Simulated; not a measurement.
# RbSrCl3: the cost of one run

Method: DFT PBE, scalar-relativistic, plane waves, PAW.

### Step 1. Starting point

Symmetry: Pm-3m, No. 221, cubic system. The conventional cell has a = 5.696 Å, b = 5.696 Å, c = 5.696 Å, α = 90.00°, β = 90.00°, γ = 90.00°. Rb (site symmetry m-3m) is surrounded by 12 Cl at 4.03 Å. Sr (site symmetry m-3m) has 6 Cl at 2.85 Å as nearest neighbours. Cl (site symmetry 4/mmm) has 2 Sr at 2.85 Å and 4 Rb at 4.03 Å as nearest neighbours.

As a file:

```
CELL_PARAMETERS angstrom
5.69630 0.00000 0.00000
0.00000 5.69630 0.00000
0.00000 0.00000 5.69630
ATOMIC_POSITIONS crystal
Rb 0.50000 0.50000 0.50000
Sr 0.00000 0.00000 0.00000
Cl 0.50000 0.00000 0.00000
Cl 0.00000 0.50000 0.00000
Cl 0.00000 0.00000 0.50000
```

Source of the structure: the Materials Project (structure only).

(A quick probe on a coarse mesh, which set the mesh and smearing, is not shown.)

### Step 3. Relaxing cell and atoms

input.yaml

```yaml
crystal:
  lattice:
    - [5.696304, 0.0, 0.0]
    - [0.0, 5.696304, 0.0]
    - [0.0, 0.0, 5.696304]
  atoms:
    - { symbol: Rb, position: [0.5, 0.5, 0.5] }
    - { symbol: Sr, position: [0.0, 0.0, 0.0] }
    - { symbol: Cl, position: [0.5, 0.0, 0.0] }
    - { symbol: Cl, position: [0.0, 0.5, 0.0] }
    - { symbol: Cl, position: [0.0, 0.0, 0.5] }
basis:
  ecutwfc: 420
kpoints:
  mp_grid: { grid: [4, 4, 4] }
hamiltonian:
  xc: pbe
scf:
  occupations: { method: gaussian, width: 0.02 }
output:
  forces: true
  stress: true
  eigenvalues: true
  write_density: true
  write_potential: true
  elf: true
  volumetric_format: npy
relax:
  adjacent_minimum: "off"
  f_tol: 0.005
  max_steps: 80
  cell: { stress_tol: 0.05 }
```

Started as:

```bash
$ dft run input.yaml --threads 2 --pin off --max-ram 5120MiB --backend cpu --events-out ev --progress --plain --runs-dir out
```

What time and memory should one allow on 2 threads of AMD EPYC 7B13 (Zen 3), shared host?

About 3 s, with a peak of 0.46 GiB.
